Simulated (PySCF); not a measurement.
# Ra(OCH3)2: other functionals and bases at one geometry

One table from this session's results is given with a row withheld; the runs are named, their logs left out.

The runs use PySCF 2.14.0; several levels, as the steps say, no spin–orbit coupling.

1 further run of the same task is left out (for a known fault of the program).

### Where the work starts

11 atoms, charge 0, spin multiplicity 1.

Bond lengths: Ra1–O2 2.357 Å, Ra1–O7 2.357 Å, O2–C3 1.369 Å, C3–H4 1.115 Å, C3–H5 1.115 Å, C3–H6 1.115 Å, O7–C8 1.369 Å, C8–H9 1.115 Å, C8–H10 1.115 Å, C8–H11 1.115 Å. Angles: O2–Ra1–O7 112.4°, Ra1–O2–C3 168.0°, O2–C3–H4 113.0°, O2–C3–H5 113.5°, O2–C3–H6 113.4°, H4–C3–H5 105.5°, H4–C3–H6 105.4°, H5–C3–H6 105.3°, Ra1–O7–C8 168.0°, O7–C8–H9 113.0°, O7–C8–H10 113.4°, O7–C8–H11 113.5°, H9–C8–H10 105.4°, H9–C8–H11 105.5°, H10–C8–H11 105.3°.

Coordinates:

```mol
C2H6O2Ra
  3D, bonds by distance, orders not assigned

 11 10  0  0  0  0  0  0  0  0999 V2000
    0.0000   -0.0053   -0.3920 Ra  0  0
    1.9594    0.0052    0.9188 O   0  0
    2.9131    0.0113    1.9006 C   0  0
    3.9333    0.2468    1.5167 H   0  0
    2.7181    0.7583    2.7048 H   0  0
    3.0133   -0.9672    2.4256 H   0  0
   -1.9594    0.0052    0.9188 O   0  0
   -2.9131    0.0113    1.9006 C   0  0
   -3.9333    0.2468    1.5167 H   0  0
   -3.0133   -0.9672    2.4256 H   0  0
   -2.7181    0.7583    2.7048 H   0  0
  1  2  8  0
  1  7  8  0
  2  3  8  0
  3  4  8  0
  3  5  8  0
  3  6  8  0
  7  8  8  0
  8  9  8  0
  8 10  8  0
  8 11  8  0
M  END
```

Formal oxidation states: Ra +2. An earlier session relaxed this geometry at PBE0, Ra CRENBL with ECP78, O def2-SVP, C def2-SVP, H def2-SVP (singlet, point group Cs).

At PBE0 on the finer grid: E = -253.974175 Eh, HOMO -5.59 eV, LUMO -1.43 eV, Mulliken charge on Ra1 +1.19 e, largest force component 0.021 eV/Å. 

Levels to run: CAM-B3LYP; wB97X; PBE0, TZVP. Hardware: 2 threads of Arm Neoverse V2, shared host.

The first run:

run.py (the lines that set the calculation) reads:

```python
mol = gto.M(atom='''
Ra     0.00000    -0.00525    -0.39200
O      1.95940     0.00518     0.91883
C      2.91308     0.01126     1.90063
H      3.93334     0.24682     1.51670
H      2.71810     0.75826     2.70485
H      3.01326    -0.96724     2.42562
O     -1.95940     0.00518     0.91883
C     -2.91308     0.01126     1.90063
H     -3.93334     0.24682     1.51670
H     -3.01326    -0.96724     2.42562
H     -2.71810     0.75826     2.70485''',
    basis={'Ra': 'CRENBL', 'O': 'def2-SVP', 'C': 'def2-SVP', 'H': 'def2-SVP'},
    ecp={'Ra': 'CRENBL'},
    charge=0, spin=0)
mf = dft.RKS(mol, xc='CAMB3LYP')
mf.grids.atom_grid = (75, 302)
mf = mf.density_fit()  # fitting sets: Ra AutoAux, O def2-universal-JKFIT, C def2-universal-JKFIT, H def2-universal-JKFIT
mf.conv_tol = 1e-08; mf.max_cycle = 55
mf.kernel(dm0)  # dm0: the density of the relaxed state
```

On the command line:

```console
$ OMP_NUM_THREADS=2 python run.py
```

Among the steps run: CAM-B3LYP; wB97X; PBE0, TZVP.

One table of the session follows, with a row left open; its other results are not shown here.

| level | HOMO (eV) | gap (eV) | charge on Ra1 (e) | dipole (D) | largest force component (eV/Å) |
| --- | --- | --- | --- | --- | --- |
| PBE0 (relaxed here) | -5.59 | 4.16 | 1.19 | 6.29 | 0.02 |
| CAM-B3LYP | -6.94 | 6.02 | 1.18 | 6.43 | 0.16 |
| wB97X | ? | ? | ? | ? | ? |
| PBE0, TZVP | -5.81 | 4.36 | 1.43 | 6.72 | 0.48 |

Q: Estimate the row for wB97X from the others.

**Answer.** HOMO (eV): -7.91; gap (eV): 8.00; charge on Ra1 (e): 1.22; dipole (D): 6.61; largest force component (eV/Å): 0.18. In the column «HOMO (eV)» it is the lowest.

In one basis the HOMO–LUMO gap runs from 4.16 eV (PBE0) to 8.00 eV (wB97X). The largest leftover force, 0.48 eV/Å with PBE0, TZVP, stands at a geometry relaxed at another level. Total energies of different levels can't be compared.

Timing: 5 timed runs behind this (inputs of 11 atoms) took 7.4 to 21 s of wall time each (median 16 s), on 2 threads of Arm Neoverse V2. The machines were shared with other jobs.
